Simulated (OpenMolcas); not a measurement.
# C2H8BN (SMILES BN(C)C): a chain of runs, part 3 of 4

OpenMolcas 26.06. Earlier steps stand in the parts before.

## (5) An energy scan at SC-NEVPT2(2,2)/ANO-R1 (sfX2C, RICD fitting, pt2 variant SC-NEVPT2) (run 4)

Contents of step4.input:

```
>>> EXPORT MOLCAS_PRINT=2
>>> COPY $CurrDir/step2.RasOrb $Project.RasOrb
>>> ForEach K in (1, 2, 3, 4, 5, 6, 7, 8, 9)

&GATEWAY
 Coord = $CurrDir/point$K.xyz
 Basis = ANO-R1
 Group = NoSym
 RICD

&SEWARD

&RASSCF
 FileOrb = $Project.RasOrb
 Spin = 1
 Nactel = 2 0 0
 Inactive = 15
 Ras2 = 2
 OrbListing = Nothing
 OrbAppear = Compact

&CASPT2
 SC-NEVPT2
 Frozen = 4
>>> EndDo
```

Command:

```
$ export MOLCAS_MEM=1860
$ pymolcas step4.input > step4.log
```

Log:

```text
--- Start Module: gateway ---

                                              &GATEWAY

                       available to each process: 1.9 GB of memory, 1 thread

++    Symmetry information:
      ---------------------

                    Character Table for C1

                             E
                    a        1  x, y, xy, Rz, z, xz, Ry, yz, Rx, I
--

++    Basis set information:
      ----------------------

      Basis set label: B.ANO-R...3S2P1D.

      Electronic valence basis set:
      ------------------
      Associated Effective Charge   5.000000 au
      Associated Actual Charge      5.000000 au
      Nuclear Model: Finite nucleus - Gaussian distribution
        Gaussian exponent, Xi/bohr**(-2):  7.11787E+08

      Shell  nPrim  nBasis  Cartesian Spherical Contaminant
         s      12       3        X
         p       7       2        X
         d       3       1                 X

      Basis set label: N.ANO-R...3S2P1D.

      Electronic valence basis set:
      ------------------
      Associated Effective Charge   7.000000 au
      Associated Actual Charge      7.000000 au
      Nuclear Model: Finite nucleus - Gaussian distribution
        Gaussian exponent, Xi/bohr**(-2):  6.28656E+08

      Shell  nPrim  nBasis  Cartesian Spherical Contaminant
         s      13       3        X
         p       8       2        X
         d       4       1                 X

      Basis set label: C.ANO-R...3S2P1D.

      Electronic valence basis set:
      ------------------
      Associated Effective Charge   6.000000 au
      Associated Actual Charge      6.000000 au
      Nuclear Model: Finite nucleus - Gaussian distribution
        Gaussian exponent, Xi/bohr**(-2):  6.80775E+08

      Shell  nPrim  nBasis  Cartesian Spherical Contaminant
         s      12       3        X
         p       7       2        X
         d       3       1                 X

      Basis set label: H.ANO-R...2S1P.

      Electronic valence basis set:
      ------------------
      Associated Effective Charge   1.000000 au
      Associated Actual Charge      1.000000 au
      Nuclear Model: Finite nucleus - Gaussian distribution
        Gaussian exponent, Xi/bohr**(-2):  2.12482E+09

      Shell  nPrim  nBasis  Cartesian Spherical Contaminant
         s       7       2        X
         p       4       1        X
--

++    Molecular structure info:
      -------------------------

                    ************************************************
                    **** Cartesian Coordinates / bohr, angstrom ****
                    ************************************************

     Center  Label                x              y              z                     x              y              z
        1      B1              -0.323606       2.807050       0.229246             -0.171245       1.485427       0.121312
        2      N2              -0.123484       0.198094       0.201279             -0.065345       0.104827       0.106512
        3      C3              -1.092262      -1.253455       1.933001             -0.578000      -0.663300       1.022900
[... 8 lines of this table left out ...]
       12      H12              2.734727      -2.306171      -0.956368              1.447155      -1.220373      -0.506088

                    ***************************************
                    *    InterNuclear Distances / bohr    *
                    ***************************************

               1 B1            2 N2            3 C3            4 C4            5 H5            6 H6
    1 B1       0.000000
    2 N2       2.616769        0.000000
    3 C3       4.470047        2.458534        0.000000
    4 C4       4.709749        2.731043        4.333330        0.000000
[... 7 lines of this table left out ...]
   12 H12      6.074875        3.972513        4.909430        2.071612        6.663588        7.941515

               7 H7            8 H8            9 H9           10 H10          11 H11          12 H12
    7 H7       0.000000
    8 H8       3.357339        0.000000
    9 H9       3.342301        3.357264        0.000000
   10 H10      4.488869        6.801225        5.596397        0.000000
   11 H11      6.691987        7.630288        6.690938        3.357269        0.000000
   12 H12      5.595291        6.800280        4.487162        3.342363        3.357265        0.000000

                    *******************************************
                    *    InterNuclear Distances / angstrom    *
                    *******************************************

               1 B1            2 N2            3 C3            4 C4            5 H5            6 H6
    1 B1       0.000000
    2 N2       1.384735        0.000000
    3 C3       2.365447        1.301000        0.000000
    4 C4       2.492292        1.445206        2.293100        0.000000
[... 7 lines of this table left out ...]
   12 H12      3.214686        2.102163        2.597958        1.096250        3.526219        4.202469

               7 H7            8 H8            9 H9           10 H10          11 H11          12 H12
    7 H7       0.000000
    8 H8       1.776628        0.000000
    9 H9       1.768670        1.776588        0.000000
   10 H10      2.375407        3.599053        2.961486        0.000000
   11 H11      3.541247        4.037774        3.540692        1.776590        0.000000
   12 H12      2.960900        3.598553        2.374504        1.768703        1.776588        0.000000

[... 160 lines left out ...]
                                         RASSCF iterations: Energy and convergence statistics
[... 22 lines left out ...]
      conf/sym  11     Coeff  Weight
[... 24 lines left out ...]
      Final state energy(ies):
[... 91 lines left out ...]
      Spin density orbitals for root   1 are written to the SPDORB.1 file
[... 93 lines left out ...]
      Reference energy:        -159.6520777058
[... 16 lines left out ...]
      Total energy:            -160.1954553870
[... 323 lines left out ...]
      Convergence after 10 iterations
[... 16 lines left out ...]
      Natural orbitals and occupation numbers for root  1
[... 23 lines left out ...]
::    RASSCF root number  1 Total energy:   -159.67527860
[... 101 lines left out ...]
 ###    WARNING: User changed nr of frozen orbitals.                         ###
[... 84 lines left out ...]
      Total energy:            -160.2168327495
[... 15 lines left out ...]
      Reference weight:           0.84590
[... 324 lines left out ...]
      Note: transformation to natural orbitals
[... 12 lines left out ...]
      *                                                    Final results                                                     *
[... 20 lines left out ...]
      Von Neumann Entropy (Root   1) =  0.10723
[... 146 lines left out ...]
      Imaginary shift                            0.00
[... 40 lines left out ...]
      Reference weight:           0.84402
[... 27 lines left out ...]
::    SC-NEVPT2 Root  1     Total energy:   -160.20886239
[... 313 lines left out ...]
      printout of CI-coefficients larger than  0.05 for root  1
[... 12 lines left out ...]
++    Final optimization conditions:
[... 46 lines left out ...]
      Dipole Moment (debye):
[... 135 lines left out ...]
 Compute H0 matrices for state    1
[... 29 lines left out ...]
  FINAL SC-NEVPT2 RESULT:
[... 244 lines left out ...]
      Nuclear repulsion energy =  111.17347949
[... 90 lines left out ...]
      energy=    -159.592128
[... 15 lines left out ...]
      RASSCF energy for state  1                   -159.59212800
[... 101 lines left out ...]
      Natural orbitals for root   1 are written to the RASORB.1 file
[... 92 lines left out ...]
  FINAL PC-NEVPT2 RESULT:
[... 15 lines left out ...]
      Reference energy:        -159.5921279977
[... 311 lines left out ...]
                                         RASSCF iterations: Energy and convergence statistics
[... 22 lines left out ...]
      conf/sym  11     Coeff  Weight
[... 24 lines left out ...]
      Final state energy(ies):
[... 91 lines left out ...]
      Spin density orbitals for root   1 are written to the SPDORB.1 file
[... 93 lines left out ...]
      Reference energy:        -159.5506646200
[... 16 lines left out ...]
      Total energy:            -160.0773266618
[... 318 lines left out ...]
      Convergence after 10 iterations
[... 16 lines left out ...]
      Natural orbitals and occupation numbers for root  1
[... 23 lines left out ...]
::    RASSCF root number  1 Total energy:   -159.52722985
[... 100 lines left out ...]
 ###    WARNING: User changed nr of frozen orbitals.                         ###
[... 84 lines left out ...]
      Total energy:            -160.0464621009
[... 15 lines left out ...]
      Reference weight:           0.84486
[... 324 lines left out ...]
      Note: transformation to natural orbitals
[... 12 lines left out ...]
      *                                                    Final results                                                     *
[... 20 lines left out ...]
      Von Neumann Entropy (Root   1) =  0.97275
[... 145 lines left out ...]
      Imaginary shift                            0.00
[... 40 lines left out ...]
      Reference weight:           0.84611
[... 27 lines left out ...]
::    SC-NEVPT2 Root  1     Total energy:   -160.03359297
[... 314 lines left out ...]
      printout of CI-coefficients larger than  0.05 for root  1
[... 12 lines left out ...]
++    Final optimization conditions:
[... 46 lines left out ...]
      Dipole Moment (debye):
[... 11 lines left out ...]
      LoProp population analysis for root number:  1
      -----------------------------------------------

++    LoProp analysis:
      ----------------

++    Static properties:
      ------------------

      LoProp Charges per center

                   B1       N2       C3       C4       H5       H6       H7       H8       H9       H10
      Nuclear      5.0000   7.0000   6.0000   6.0000   1.0000   1.0000   1.0000   1.0000   1.0000   1.0000
      Electronic  -5.2878  -7.0677  -6.7280  -6.6041  -0.9018  -0.8927  -0.7596  -0.7521  -0.7597  -0.7540

      Total       -0.2878  -0.0677  -0.7280  -0.6041   0.0982   0.1073   0.2404   0.2479   0.2403   0.2460

                   H11      H12
      Nuclear      1.0000   1.0000
      Electronic  -0.7386  -0.7539

      Total        0.2614   0.2461
--

      Natural Bond Order analysis for root number:  1

++    Natural Bond Order analysis
      ---------------------------
      Based on LoProp computed density
      -------------------------------------------------------------------------------------
      Atom A       Atom B       Bond Order | Atom A       Atom B       Bond Order
        B1           H5             0.805  |   C4           H10            0.781
        B1           H6             0.814  |   C4           H11            0.779
        C4           H12            0.782  |
      -------------------------------------------------------------------------------------
      NBO located      7.922 electrons involved in    5 bonds.
      NBO located      0.980 non-bonded electrons on atom B1
      NBO located      0.998 non-bonded electrons on atom N2
      NBO located      0.997 non-bonded electrons on atom C3
      NBO located      0.974 non-bonded electrons on atom C4
      The remaining    7.888 electrons are to be considered as diffuse
--

--

      Average orbitals are written to the RASORB file
      Natural orbitals for root   1 are written to the RASORB.1 file
      Spin density orbitals for root   1 are written to the SPDORB.1 file

--- Stop Module: rasscf /rc=_RC_ALL_IS_WELL_ ---
--- Module rasscf spent 1 second ---

--- Start Module: caspt2 ---

                                              &CASPT2

                       available to each process: 1.9 GB of memory, 1 thread

 ###############################################################################
 ###    WARNING: User changed nr of frozen orbitals.                         ###
 ###############################################################################

++    Wave function specifications:
      -----------------------------

      Number of closed shell electrons          22
      Number of electrons in active shells       2
      Max number of holes in RAS1 space          0
      Max number of electrons in RAS3 space      0
      Number of inactive orbitals               11
      Number of active orbitals                  2
      Number of secondary orbitals              79
      Spin quantum number                      0.0
      State symmetry                             1
      Number of CSFs                             3
      Number of CASSCF root(s) available         1
      NEVPT2 state passed to geometry opt.       1
      A file JOBMIX will be created
      This is a CASSCF or RASSCF reference function
--

++    Orbital specifications:
      -----------------------

      Symmetry species                           1
                                                 a
      Frozen orbitals                            4
      Inactive orbitals                         11
      Active orbitals                            2
      Secondary orbitals                        79
      Deleted orbitals                           0
      Number of basis functions                 96
--

++    NEVPT2 specifications:
      ----------------------

      Type of calculation                        SS-NEVPT2
      Internal contraction for energies          partially and strongly contracted
                                                 (PC-NEVPT2 and SC-NEVPT2)
      Denominator threshold for SC-NEVPT2        1.00E-09
      Fock operator                              state-specific
      0th-order Hamiltonian                      DYALL
      IPEA shift                                 0.00
      Real shift                                 0.00
      Imaginary shift                            0.00
      The input orbitals will be transformed to quasi-canonical
--

--------------------------------------------------------------------------------
 Estimated memory requirements:
  POLY3 :                   250070
  RHS:                      700976
  SIGMA :                   667120
  PRPCTL:                        0
 Available workspace:    232483062

++ NEVPT2 computation for group   1

********************************************************************************
 Multi-State initialization phase begins for group   1
--------------------------------------------------------------------------------
********************************************************************************
 Compute H0 matrices for state    1
--------------------------------------------------------------------------------
--------------------------------------------------------------------------------
 H0 matrices have been computed.

********************************************************************************
  NEVPT2 EQUATION SOLUTION
--------------------------------------------------------------------------------

  Total nr of NEVPT2 parameters:
   Before reduction:      554921
   After  reduction:      541317

 Variance of |WF0>:       1.6802055551
-----------------------------------------------------------------------------------------------------------------------------

  FINAL PC-NEVPT2 RESULT:

      Reference energy:        -159.5170776215
      E2 (Non-variational):      -0.5134250479
      E2 (Variational):          -0.5134250479
      Total energy:            -160.0305026694
      Residual norm:              0.0000000000
      Reference weight:           0.84658

      Contributions to the PC-NEVPT2 correlation energy
      Active & Virtual Only:         -0.0000177379
      One Inactive Excited:          -0.0819419402
      Two Inactive Excited:          -0.4314653699

  FINAL SC-NEVPT2 RESULT:

      Reference energy:        -159.5170776215
      E2 (Non-variational):      -0.5134037694
      E2 (Variational):          -0.5134037694
      Total energy:            -160.0304813910
      Residual norm:              0.0000000000
      Reference weight:           0.84663

      Contributions to the SC-NEVPT2 correlation energy
      Active & Virtual only:         -0.0000177637
      One Inactive Excited:          -0.0819208445
      Two Inactive Excited:          -0.4314651613

   (Skip denominator check etc. with SC-NEVPT2 wavefunction)

   (Skipping property calculation,
    use PROP keyword to activate)
--

  Total SC-NEVPT2 energies:
::    SC-NEVPT2 Root  1     Total energy:   -160.03048139

  A NEW JOBIPH FILE NAMED 'JOBMIX' IS PREPARED.
********************************************************************************
--- Stop Module: caspt2 /rc=_RC_ALL_IS_WELL_ ---

>>> END FOREACH

.##################.
.# Happy landing! #.
.##################.

    Timing: Wall=38.09 User=35.27 System=2.72
```

Wall time 38 s (1 thread of Intel Xeon 6975P-C (Granite Rapids), shared host); peak memory 0.083 GiB.

The scan, from its lowest point:

```
C3–N2 (Å)  energy (kJ/mol)
    1.301             55.8
    1.445              0.0
    1.590             20.6
    1.807            106.7
    2.096            237.7
    2.457            366.0
    2.891            447.6
    3.469            480.8
    4.336            489.0
```

[end of part 3 of 4]
